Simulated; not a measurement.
# Ca4Bi2O: a trial structure relaxed, part 4 of 4

Aim: relax Ca4Bi2O from this start, K2PdBr4 type (P4/mmm, No. 123), and see where it ends.

DFT PBE, scalar-relativistic, plane waves, PAW. Earlier steps stand in the parts before.

## 5. Variant: xc r2scan, occupations.method tetrahedron, width left out

input.yaml reads:

```yaml
crystal:
  lattice:
    - [7.2540469893, 0.0, 0.0]
    - [0.0, 7.2540469893, 0.0]
    - [0.0, 0.0, 4.2405249732]
  atoms:
    - { symbol: Ca, position: [0.2199364185, 0.2199364185, 0.0] }
    - { symbol: Ca, position: [0.7800635815, 0.2199364185, 0.0] }
    - { symbol: Ca, position: [0.7800635815, 0.7800635815, 0.0] }
    - { symbol: Ca, position: [0.2199364185, 0.7800635815, 0.0] }
    - { symbol: Bi, position: [0.5, 0.0, 0.5] }
    - { symbol: Bi, position: [0.0, 0.5, 0.5] }
    - { symbol: O, position: [0.0, 0.0, 0.0] }
basis:
  ecutwfc: 420
kpoints:
  mp_grid: { grid: [6, 6, 10] }
hamiltonian:
  xc: r2scan
scf:
  occupations: { method: tetrahedron }
output:
  forces: true
  eigenvalues: true
  stress: true
```

The run is started by

```
dft run input.yaml --threads 1 --pin off --max-ram 2560MiB --backend cpu --events-out ev --progress --plain --runs-dir out
```

What it wrote (excerpt; [...] marks lines left out):

```text
Warning: output.forces, output.stress, relax.cell or npt_langevin: where a Kohn–Sham band that disperses or a degenerate level is filled in part under the method tetrahedron, the forces or the stress that this run publishes need not agree with its energy (scf.occupations.method in the [...]
Warning: basis.ecutwfc = 420 eV is below the records' recommended 500 eV, and the density's cutoff is lower with it unless basis.ecutrho_ratio is high enough to keep the records' density cutoff: compare with a run at a higher cutoff
Warning: RAYON_NUM_THREADS=1 ignored (pool sized by the plan → 1); use --threads N
[...]
Pseudopotentials: kind: paw
[...]
Entropy (-TS):   -0.000036 eV (-0.005 meV/atom)
Fermi energy:    6.994426 eV
[...]
--- Forces (eV/Å), atoms counted from 1 ---
  atom   1  Ca    -0.09094653    -0.09094653     0.00000000
  atom   2  Ca     0.09094653    -0.09094653     0.00000000
  atom   3  Ca     0.09094653     0.09094653    -0.00000000
  atom   4  Ca    -0.09094653     0.09094653    -0.00000000
  atom   5  Bi    -0.00000000    -0.00000000    -0.00000000
  atom   6  Bi     0.00000000     0.00000000     0.00000000
  atom   7  O      0.00000000     0.00000000     0.00000000
[...]
--- Stress (GPa, compression-positive) ---
       -0.849735       0.000000       0.000000
        0.000000      -0.849735       0.000000
        0.000000       0.000000      -0.140054
  P = ⅓ Tr σ = -0.6132 GPa (-6.132 kbar)
--- Band table (eV; the first three rows and the last of 60) ---
[...]
```

Wall time 47 s (1 thread of Oxide Virtual Turin-like (Zen 5), shared host); peak memory 0.99 GiB.

```
    run     ending   energy change  pressure (GPa)  gap (eV)  force (eV/Å)  cycles     time
 step 4  converged               -             0.0      0.00          0.01       -  1.8 min
variant  converged  not comparable            -0.6      0.00          0.13      10     47 s
```

A change of functional puts the total energy on another scale; the pressure goes from 0.0 to -0.6 GPa and the largest force goes from 0.01 to 0.13 eV/Å. The smearing changed too. The cutoff is under what these potentials recommend, as the log warns, so basis error is mixed in.

## 6. Results

This closing draws on all 4 parts. Changes of volume or cell count from the first structure of part 1.

Formation energies count from the elements, computed with the same settings in runs not shown here.

| quantity | value |
| --- | --- |
| cell | a = 7.254 Å, b = 7.254 Å, c = 4.241 Å, α = 90.00°, β = 90.00°, γ = 90.00° |
| space group | P4/mmm (No. 123) |
| volume | 31.88 Å³/atom |
| gap on the mesh | none (metal) |
| formation energy from the elements | -1.316 eV/atom |

**Reading.** The space group stayed P4/mmm, and from the first guess the volume went from 28.62 to 31.88 Å³/atom. With -1.32 eV/atom it lies under the elements, which doesn't yet make it stable against other compounds of them. Spin-orbit coupling is left out for Bi.
